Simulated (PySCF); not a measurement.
# (H2Ga-mu-F)3: NMR shifts, electronic excitations, spin-spin couplings and core binding energies at several levels of theory

Aim: compute the NMR shifts, electronic excitations, spin-spin couplings and core binding energies of (H2Ga-mu-F)3 at several levels, and see how far they spread and what each costs.

The runs use PySCF 2.14.0, with density-fitted response routines of our own; the level of theory stands in each step. All values are computed, except where a source is named. Atoms count from 0, in the outputs and in this text.

## 1. The starting structure

12 atoms, charge 0, multiplicity 1; geometry from: GFN2-xTB. The atoms were then displaced at random by about 0.03 Å, so the start is not that level's minimum.

Bonds of the start (Å): Ga0–H1 1.43, Ga0–H2 1.63, Ga0–F3 2.03, Ga0–F11 2.03, F3–Ga4 1.95, Ga4–H5 1.55, Ga4–H6 1.58, Ga4–F7 1.98, F7–Ga8 1.91, Ga8–H9 1.54, Ga8–H10 1.52, Ga8–F11 1.99.

## 2. Optimising the geometry at PBE0-D3(BJ)/def2-SVP

Job settings and geometry (Å):

```
{"job": {"xc": "PBE0", "basis": "def2-SVP", "d3": "d3bj", "grid": 1, "maxiter": 40, "shake": 0.03, "kind": "geom"}, "charge": 0, "multiplicity": 1}
Ga    -0.110600    -2.285340     0.015250
H      1.169020    -2.918940     0.114500
H     -1.678590    -2.705150    -0.146890
F     -0.088300    -0.789540     1.383510
Ga    -0.093160     1.098710     1.876210
H     -1.519280     1.548530     2.283530
H      1.321140     1.300540     2.553950
F      0.176740     1.620310    -0.016260
Ga     0.251710     1.106680    -1.853010
H     -1.081180     1.496680    -2.517300
H      1.700860     1.255180    -2.271960
F      0.067090    -0.810400    -1.370530
```

On the command line:

```
$ OMP_NUM_THREADS=1 python probes_run.py task.json out
```

The driver reads the jobs from task.json and runs them one after another.

The log of the run:

```text
step   0  E = -6075.84910680  max force = 0.059556
step   1  E = -6075.86159972  max force = 0.015681
step   2  E = -6075.85750320  max force = 0.009614
step   3  E = -6075.86289805  max force = 0.006122
step   4  E = -6075.86353516  max force = 0.002778
step   5  E = -6075.86369838  max force = 0.001336
step   6  E = -6075.86377270  max force = 0.000537
step   7  E = -6075.86378308  max force = 0.000471
step   8  E = -6075.86379015  max force = 0.000619
step   9  E = -6075.86379266  max force = 0.000844
step  10  E = -6075.86379944  max force = 0.000696
step  11  E = -6075.86380893  max force = 0.000594
step  12  E = -6075.86381150  max force = 0.000604
step  13  E = -6075.86381240  max force = 0.000605
step  14  E = -6075.86381290  max force = 0.000608
step  15  E = -6075.86381311  max force = 0.000612
step  16  E = -6075.86381319  max force = 0.000614
step  17  E = -6075.86381322  max force = 0.000616
step  18  E = -6075.86381324  max force = 0.000617
step  19  E = -6075.86381325  max force = 0.000618
step  20  E = -6075.86381326  max force = 0.000619
step  21  E = -6075.86381326  max force = 0.000620
step  22  E = -6075.86381326  max force = 0.000621
step  23  E = -6075.86381325  max force = 0.000622
step  24  E = -6075.86381325  max force = 0.000622
step  25  E = -6075.86381324  max force = 0.000623
step  26  E = -6075.86381322  max force = 0.000623
step  27  E = -6075.86381321  max force = 0.000624
step  28  E = -6075.86381319  max force = 0.000625
step  29  E = -6075.86381317  max force = 0.000625
step  30  E = -6075.86381315  max force = 0.000625
step  31  E = -6075.86381313  max force = 0.000626
step  32  E = -6075.86381310  max force = 0.000627
step  33  E = -6075.86381308  max force = 0.000627
step  34  E = -6075.86381305  max force = 0.000627
step  35  E = -6075.86381303  max force = 0.000628
step  36  E = -6075.86381300  max force = 0.000628
step  37  E = -6075.86381299  max force = 0.000628
step  38  E = -6075.86381297  max force = 0.000629
step  39  E = -6075.86381294  max force = 0.000629
step  40  E = -6075.86381291  max force = 0.000629
optimisation not converged
```

Wall time 15 min (1 thread of Arm Neoverse V1, shared host); peak memory 0.88 GiB.

Step by step: (not every step is listed) (the energy doesn't fall at every step)

| step | energy from step 0 (eV) | largest force component (eV/Å) |
| --- | --- | --- |
| 0 | 0.0000 | 3.0625 |
| 1 | -0.3399 | 0.8063 |
| 2 | -0.2285 | 0.4944 |
| 3 | -0.3753 | 0.3148 |
| 4 | -0.3926 | 0.1429 |
| 5 | -0.3971 | 0.0687 |
| 6 | -0.3991 | 0.0276 |
| 7 | -0.3994 | 0.0242 |
| 8 | -0.3996 | 0.0318 |
| 10 | -0.3998 | 0.0358 |
| 12 | -0.4001 | 0.0311 |
| 14 | -0.4002 | 0.0313 |
| 16 | -0.4002 | 0.0316 |
| 18 | -0.4002 | 0.0317 |
| 20 | -0.4002 | 0.0318 |
| 22 | -0.4002 | 0.0319 |
| 24 | -0.4002 | 0.0320 |
| 26 | -0.4002 | 0.0320 |
| 28 | -0.4002 | 0.0321 |
| 30 | -0.4002 | 0.0321 |
| 32 | -0.4002 | 0.0322 |
| 34 | -0.4002 | 0.0322 |
| 35 | -0.4002 | 0.0323 |
| 36 | -0.4002 | 0.0323 |
| 37 | -0.4002 | 0.0323 |
| 38 | -0.4002 | 0.0323 |
| 39 | -0.4002 | 0.0323 |
| 40 | -0.4002 | 0.0323 |

Distances of close pairs at the start and the end, largest changes first:

| bond | before (Å) | after (Å) | change (Å) |
| --- | --- | --- | --- |
| Ga0–H1 | 1.431 | 1.556 | +0.125 |
| Ga0–F11 | 2.032 | 1.926 | -0.105 |
| Ga0–F3 | 2.027 | 1.926 | -0.101 |
| Ga0–H2 | 1.631 | 1.555 | -0.076 |
| Ga8–F11 | 1.985 | 1.926 | -0.060 |
| Ga4–F7 | 1.982 | 1.925 | -0.056 |
| Ga8–H10 | 1.516 | 1.556 | +0.040 |
| F3–Ga4 | 1.951 | 1.926 | -0.026 |

The next job starts from the end point, and lists it.

The optimisation stopped before it met its thresholds, so this geometry is not quite a stationary point, and what follows inherits that.

| at the end point | value |
| --- | --- |
| rotational constants (GHz, main isotopes) | 0.873, 0.872, 0.446 |
| dipole moment (D) | 0.03 |

## 3. Shielding tensors: PBE0/pcSseg-2+pcSseg-1

Job settings and geometry (Å):

```
{"job": {"kind": "nmr", "xc": "PBE0", "basis": {"default": "pcSseg-1", "Ga": "pcSseg-2"}}, "charge": 0, "multiplicity": 1}
Ga    -0.228457    -2.125666    -0.024691
H      1.146878    -2.853253    -0.001432
H     -1.717327    -2.573562    -0.063836
F     -0.126822    -0.819127     1.386680
Ga    -0.006316     1.043084     1.861302
H     -1.464699     1.475361     2.188999
H      1.376760     1.201385     2.554905
F      0.280566     1.575005     0.033158
Ga     0.261578     1.062614    -1.823414
H     -1.087003     1.598439    -2.383660
H      1.748861     1.119927    -2.276696
F     -0.068571    -0.786947    -1.400315
```

With the program's defaults for keys left out, this is: GIAO PBE0/pcSseg-1 Ga:pcSseg-2 NMR shielding, non-relativistic, gas phase.

The log of the run:

```text
coarse grid: 52984 points
cycle   1  E = -6076.6471983718  dE = -1.672e+00  |g| = 2.028e+00  |ddm| = 2.774e+00
cycle   2  E = -6076.2503908437  dE =  3.968e-01  |g| = 2.872e+00  |ddm| = 1.328e+00
cycle   3  E = -6076.9228432957  dE = -6.725e-01  |g| = 1.857e-01  |ddm| = 8.574e-01
cycle   4  E = -6076.9259102351  dE = -3.067e-03  |g| = 1.269e-01  |ddm| = 1.294e-01
cycle   5  E = -6076.9277971779  dE = -1.887e-03  |g| = 3.718e-03  |ddm| = 4.782e-02
cycle   6  E = -6076.9277994289  dE = -2.251e-06  |g| = 1.864e-03  |ddm| = 5.155e-03
final grid: 106920 points
cycle   7  E = -6076.9277503615  dE = -2.776e-07  |g| = 2.822e-03  |ddm| = 3.485e-03
cycle   8  E = -6076.9277497777  dE =  5.838e-07  |g| = 4.394e-03  |ddm| = 2.422e-03
cycle   9  E = -6076.9277510274  dE = -1.250e-06  |g| = 1.646e-04  |ddm| = 1.142e-03
cycle  10  E = -6076.9277510341  dE = -6.731e-09  |g| = 3.070e-05  |ddm| = 1.770e-04
cycle  11  E = -6076.9277510343  dE = -1.264e-10  |g| = 7.878e-06  |ddm| = 1.458e-05
converged SCF energy = -6076.9277510343

GIAO shielding tensors (ppm)
atom      isotropic    diamagn.    paramagn.     s11        s22        s33       span
  0 Ga    1533.667    2638.889   -1105.222   1310.531   1340.990   1949.479    638.948
  1 H       26.210      27.812      -1.601     20.431     20.561     37.638     17.207
  2 H       26.222      27.780      -1.558     20.435     20.507     37.723     17.288
  3 F      364.429     476.278    -111.849    256.032    377.875    459.378    203.346
  4 Ga    1533.560    2638.905   -1105.345   1309.984   1341.419   1949.276    639.292
  5 H       26.210      27.888      -1.679     20.429     20.630     37.570     17.141
  6 H       26.225      27.713      -1.489     20.433     20.448     37.793     17.360
  7 F      364.383     476.298    -111.915    255.941    377.645    459.564    203.623
  8 Ga    1533.536    2638.902   -1105.366   1310.211   1341.065   1949.332    639.120
  9 H       26.219      27.807      -1.589     20.428     20.540     37.688     17.260
 10 H       26.213      27.794      -1.580     20.424     20.540     37.675     17.251
 11 F      364.453     476.277    -111.824    255.797    377.851    459.709    203.912
```

Run time: 1.9 min. Hardware: 1 thread of Arm Neoverse V1, shared host; peak memory 1.3 GiB.

Shifts follow as δ = σ(reference) − σ, with reference shieldings (ppm) from runs at the same level and on the same kind of geometry: 1H TMS 31.27, 19F CFCl3 177.2, 71Ga [Ga(H2O)6]3+ 1817. The references are single molecules in the gas phase, so shifts against H2O, NH3, PH3, H3PO4 or CFCl3 are not on the usual liquid scales and can be off by tens of ppm. Atoms listed in one row are averaged.

| atoms | environment | σ (ppm) | δ (ppm) |
| --- | --- | --- | --- |
| H1, H2, H5, H6, H9, H10 | hydrogen on a Ga bonded to 2 F | 26.22 | 5.05 |
| Ga0, Ga4, Ga8 | Ga bonded to 2 F, 2 H | 1534 | 283 |
| F3, F7, F11 | fluorine bonded to 2 Ga | 364.4 | -187.2 |

Charges from the same density, by scheme (e):

| atoms | Mulliken | IAO | Hirshfeld | ESP fit |
| --- | --- | --- | --- | --- |
| Ga0, Ga4, Ga8 | 0.61 | 0.76 | 0.45 | 0.56 |
| F3, F7, F11 | -0.52 | -0.47 | -0.21 | -0.25 |

Mayer bond orders: Ga0–F3 0.41, Ga0–F11 0.41, F3–Ga4 0.41, Ga4–F7 0.41, F7–Ga8 0.41, Ga8–F11 0.41.

With diffuse functions Mulliken charges and Mayer bond orders lose their meaning; the other schemes are steadier.

Orbitals, density, ELF and potential are computed afterwards from the orbital file.

Frontier orbitals at PBE0/pcSseg-2+pcSseg-1, with the share of their density that lies nearest to each atom:

| orbital | energy (eV) | lies on |
| --- | --- | --- |
| HOMO | -8.63 | 6 H atoms about 13 % each |
| LUMO | -0.47 | F7 17 %; Ga4 16 %; H5, H6 about 11 % each |

ELF in a plane through or near 6 of the atoms.

Ten even steps from ' ' (0.00) to '@' (0.85):
```
                                                        
                                                        
                                                        
                                                        
              ..::::::::      ....                      
            ..::::::::::..::++##**--..                  
            ..::::**%%##..++@@@@@@++::                  
              ....**%%##..##@@++@@++......::::          
                ........  ==%%@@**..==##--::--..        
            ..==%%@@@@%%::        --%%==++::::::        
            ::**@@====@@==    ::::..::++::::::..        
            ..==%%@@@@**....++@@@@@@++..  ....          
                ......----..--@@**@@%%--                
                  ..--**##==..**@@%%**::                
                ..::::**##::....--==::                  
                ..::::::::::..                          
                  ....::::..                            
                                                        
                                                        
                                                        
```
The map spans 10.7 Å across and 10.4 Å up, centred on the molecule. Atoms in the plane (x, y in Å): Ga0 (-0.8, -2.0), F3 (1.0, -1.2), Ga4 (2.1, 0.3), F7 (0.6, 1.5), Ga8 (-1.3, 1.7), F11 (-1.6, -0.3).

On the surface of density 0.002 e/bohr³ the electrostatic potential runs from -0.32 V near F7 to 1.91 V near Ga8.

## 4. TDDFT and polarisability: B3LYP/def2-SVPD

Same as in step 3 but for these lines:

```diff
@@ -1,2 +1,2 @@
-{"job": {"kind": "nmr", "xc": "PBE0", "basis": {"default": "pcSseg-1", "Ga": "pcSseg-2"}}, "charge": 0, "multiplicity": 1}
+{"job": {"kind": "uv", "xc": "B3LYP", "basis": "def2-SVPD", "ip": true, "nstates": 15}, "charge": 0, "multiplicity": 1}
 Ga    -0.228457    -2.125666    -0.024691
```

With the program's defaults for keys left out, this is: TDDFT B3LYP/def2-SVPD, vertical, gas phase, core orbitals frozen in the response.

The log of the run:

```text
coarse grid: 52984 points
cycle   1  E = -6076.8884736801  dE = -1.480e+00  |g| = 1.223e+00  |ddm| = 4.176e+00
cycle   2  E = -6076.5633900236  dE =  3.251e-01  |g| = 1.953e+00  |ddm| = 3.308e+00
cycle   3  E = -6077.0795428494  dE = -5.162e-01  |g| = 1.886e-01  |ddm| = 1.926e+00
cycle   4  E = -6077.0847938205  dE = -5.251e-03  |g| = 3.457e-02  |ddm| = 2.498e-01
cycle   5  E = -6077.0849359166  dE = -1.421e-04  |g| = 4.407e-03  |ddm| = 2.366e-02
cycle   6  E = -6077.0849429388  dE = -7.022e-06  |g| = 4.706e-04  |ddm| = 1.200e-02
final grid: 106920 points
cycle   7  E = -6077.0848806300  dE = -3.799e-07  |g| = 4.451e-04  |ddm| = 9.173e-03
cycle   8  E = -6077.0848806271  dE =  2.985e-09  |g| = 5.403e-04  |ddm| = 1.385e-03
cycle   9  E = -6077.0848806676  dE = -4.053e-08  |g| = 9.910e-05  |ddm| = 6.687e-04
cycle  10  E = -6077.0848806692  dE = -1.617e-09  |g| = 2.548e-05  |ddm| = 1.129e-04
cycle  11  E = -6077.0848806693  dE = -1.028e-10  |g| = 5.497e-06  |ddm| = 2.688e-05
converged SCF energy = -6077.0848806693

Static polarisability (au): isotropic 87.445, principal 85.432 85.483 91.418

Singlet excitations
state   eV       nm        f      main configurations
  1   6.8002    182.3   0.00001   H->L 0.80, H-2->L 0.09, H-1->L+1 0.08
  2   6.8022    182.3   0.00000   H->L+1 0.80, H-1->L 0.09, H-2->L+1 0.08
  3   6.9849    177.5   0.00001   H-1->L 0.36, H-2->L+1 0.36, H-1->L+1 0.12
  4   7.1651    173.0   0.00024   H->L+2 0.79
  5   7.2310    171.5   0.00000   H-1->L+1 0.31, H-2->L 0.31, H->L 0.15
  6   7.2334    171.4   0.00002   H-2->L+1 0.31, H-1->L 0.31, H->L+1 0.15
  7   7.3775    168.1   0.00060   H-1->L+1 0.31, H-2->L 0.30, H->L+2 0.18
  8   7.4952    165.4   0.00000   H-1->L+2 0.61, H-2->L+2 0.25
  9   7.4955    165.4   0.00001   H-2->L+2 0.61, H-1->L+2 0.25
 10   7.7908    159.1   0.37016   H->L+3 0.93
 11   7.9724    155.5   0.00077   H-1->L+3 0.73, H->L+5 0.11
 12   7.9729    155.5   0.00098   H-2->L+3 0.73, H->L+4 0.11
 13   8.1331    152.4   0.00007   H->L+6 0.95
 14   8.2259    150.7   0.00001   H->L+4 0.68, H-2->L+3 0.14
 15   8.2276    150.7   0.00008   H->L+5 0.68, H-1->L+3 0.14

Triplet excitations (Tamm-Dancoff, eV): 6.4518 6.4543 6.5944 6.7267
Vertical ionisation energy (delta-SCF) = 10.2047 eV
```

It took 4.2 min on 1 thread of Arm Neoverse V1, shared host; peak memory 1.3 GiB.

The orbitals next to the gap, with their largest atomic shares:

| orbital | eV | atoms |
| --- | --- | --- |
| HOMO−3 | -10.23 | Ga0 23 %, F11 14 %, H1 12 % |
| HOMO−2 | -8.71 | Ga0 24 %, H1 17 %, H2 17 % |
| HOMO−1 | -8.71 | Ga8 24 %, H10 17 %, H9 17 % |
| HOMO | -8.44 | Ga0 12 %, Ga8 12 %, Ga4 12 % |
| LUMO | -0.73 | Ga4 29 %, Ga8 19 %, F7 10 % |
| LUMO+1 | -0.73 | Ga0 30 %, Ga8 18 %, F11 10 % |
| LUMO+2 | -0.39 | Ga0 16 %, Ga8 16 %, Ga4 16 % |

With each of the 15 states as a Gaussian band of 0.4 eV half-width at 1/e, the curve within the window shown has maxima at 159 nm (ε 15,000) L/(mol cm). Beyond the last state computed it falls off for lack of states. The curve at chosen wavelengths:

```
 nm  ε (L/mol/cm)
145           517
147          1371
149          3021
151          5606
154         10543
156         13407
158         14934
160         14710
162         12930
164         10227
167          6006
169          3775
171          2193
173          1186
175           602
177           289
180            89
182            40
184            18
186             8
188             4
190             2
193             1
195             0
197             0
199             0
```

Leading natural transition orbitals of singlet state 10: the hole lies on 6 H atoms about 13 % each; the particle on 6 H atoms about 13 % each.

Leading natural transition orbitals of singlet state 1: the hole lies on H5, H6 about 24 % each; H9, H10 about 12 % each; the particle on Ga4 18 %; F7 15 %; H5, H6 about 13 % each.

Ground-state properties from the same run:

| property | computed |
| --- | --- |
| dipole moment (D) | 0.03 |
| polarisability (Å³) | 12.96 |
| HOMO–LUMO gap (eV) | 7.71 |
| −ε(HOMO) (eV) | 8.44 |

## 5. Indirect couplings: PBE/pcSseg-1+pcJ-1

Same as in step 4 but for these lines:

```diff
@@ -1,2 +1,2 @@
-{"job": {"kind": "uv", "xc": "B3LYP", "basis": "def2-SVPD", "ip": true, "nstates": 15}, "charge": 0, "multiplicity": 1}
+{"job": {"kind": "j", "xc": "PBE", "basis": "pcJ-1"}, "charge": 0, "multiplicity": 1}
 Ga    -0.228457    -2.125666    -0.024691
```

Level: PBE/pcJ-1 Ga:pcSseg-1 indirect spin-spin coupling, non-relativistic, gas phase.

The log of the run:

```text
coarse grid: 52984 points
cycle   1  E = -6075.6741337505  dE = -1.372e+00  |g| = 2.370e+00  |ddm| = 3.337e+00
cycle   2  E = -6074.6334366947  dE =  1.041e+00  |g| = 3.723e+00  |ddm| = 2.836e+00
cycle   3  E = -6076.0676837565  dE = -1.434e+00  |g| = 6.732e-01  |ddm| = 2.081e+00
cycle   4  E = -6076.1312737256  dE = -6.359e-02  |g| = 1.608e-01  |ddm| = 4.513e-01
cycle   5  E = -6076.1339759168  dE = -2.702e-03  |g| = 1.052e-02  |ddm| = 9.667e-02
cycle   6  E = -6076.1339965231  dE = -2.061e-05  |g| = 1.254e-03  |ddm| = 1.038e-02
cycle   7  E = -6076.1339970149  dE = -4.918e-07  |g| = 7.049e-04  |ddm| = 2.542e-03
final grid: 106920 points
cycle   8  E = -6076.1339270385  dE = -3.317e-07  |g| = 1.470e-03  |ddm| = 2.965e-03
cycle   9  E = -6076.1339260805  dE =  9.580e-07  |g| = 3.012e-03  |ddm| = 2.916e-03
cycle  10  E = -6076.1339273574  dE = -1.277e-06  |g| = 2.442e-04  |ddm| = 1.760e-03
cycle  11  E = -6076.1339273658  dE = -8.390e-09  |g| = 3.810e-05  |ddm| = 1.781e-04
cycle  12  E = -6076.1339273661  dE = -3.156e-10  |g| = 1.134e-05  |ddm| = 5.070e-05
converged SCF energy = -6076.1339273661

Indirect spin-spin couplings (Hz)
  i      j    bonds     total        FC       PSO       DSO        SD
  1 H    2 H    2     69.995    75.651     1.564    -7.220         -
  1 H    3 F    2     73.604    75.386    -0.599    -0.774    -0.410
  1 H    5 H    4     -0.925     0.366     0.743    -2.034         -
  1 H    7 F    4     -0.693    -0.357     0.337    -0.643    -0.030
  1 H    9 H    4     -0.911     0.371     0.737    -2.019         -
  1 H   10 H    4      0.164     0.093     0.039     0.032         -
  1 H   11 F    2     69.818    71.657    -0.648    -0.798    -0.392
  2 H    3 F    2     70.416    72.251    -0.618    -0.817    -0.401
  2 H    6 H    4     -0.878     0.384     0.727    -1.989         -
  2 H    7 F    4     -0.722    -0.233     0.415    -0.872    -0.031
  2 H   10 H    4     -0.900     0.376     0.734    -2.009         -
  2 H   11 F    2     74.061    75.843    -0.570    -0.793    -0.419
  3 F    5 H    2     70.191    72.028    -0.650    -0.791    -0.395
  3 F    6 H    2     73.410    75.205    -0.563    -0.816    -0.416
  3 F    7 F    2    -37.574   -49.155    -8.940     1.428    19.093
  3 F    9 H    4     -0.710    -0.264     0.392    -0.807    -0.031
  3 F   10 H    4     -0.708    -0.322     0.364    -0.720    -0.030
  3 F   11 F    2    -36.988   -49.107    -8.335     1.400    19.054
  5 H    6 H    2     69.980    75.632     1.563    -7.216         -
  5 H    7 F    2     69.098    70.953    -0.664    -0.799    -0.392
  5 H    9 H    4      0.183     0.085     0.023     0.075         -
  5 H   10 H    4     -0.927     0.362     0.740    -2.029         -
  5 H   11 F    4     -0.661    -0.386     0.301    -0.545    -0.031
  6 H    7 F    2     74.511    76.292    -0.553    -0.806    -0.421
  6 H    9 H    4     -0.887     0.377     0.728    -1.992         -
  6 H   11 F    4     -0.751    -0.207     0.451    -0.964    -0.030
  7 F    9 H    2     69.536    71.384    -0.640    -0.814    -0.395
  7 F   10 H    2     74.218    75.995    -0.573    -0.788    -0.417
  7 F   11 F    2    -36.767   -48.671    -8.684     1.411    19.177
  9 H   10 H    2     69.992    75.643     1.563    -7.214         -
  9 H   11 F    2     73.937    75.718    -0.577    -0.790    -0.416
 10 H   11 F    2     69.803    71.647    -0.640    -0.809    -0.395
```

It took 63 s on 1 thread of Arm Neoverse V1, shared host; peak memory 1.4 GiB.

Couplings of 1 Hz or more, nine at most for each number of bonds, with means over like pairs (isotopes 19F, 1H):

| pair | bonds | J (Hz) | Fermi contact (Hz) |
| --- | --- | --- | --- |
| H1–F3 | 2 | 71.9 | 73.7 |
| H1–H2 | 2 | 70.0 | 75.6 |
| F3–F7 | 2 | -37.1 | -49.0 |

The spin-dipole term was solved for some atoms only; pairs without it lack that part.

The response was solved for the nuclei of F, H alone, so couplings that need other nuclei can be missing.

Quadrupole couplings from the field gradients of the same density:

| atom | isotope | eQq/h (MHz) | η |
| --- | --- | --- | --- |
| Ga0 | 69Ga | -115.6 | 0.41 |
| Ga8 | 69Ga | -115.6 | 0.41 |
| Ga4 | 69Ga | -115.5 | 0.41 |

[end of part 1 of 2]
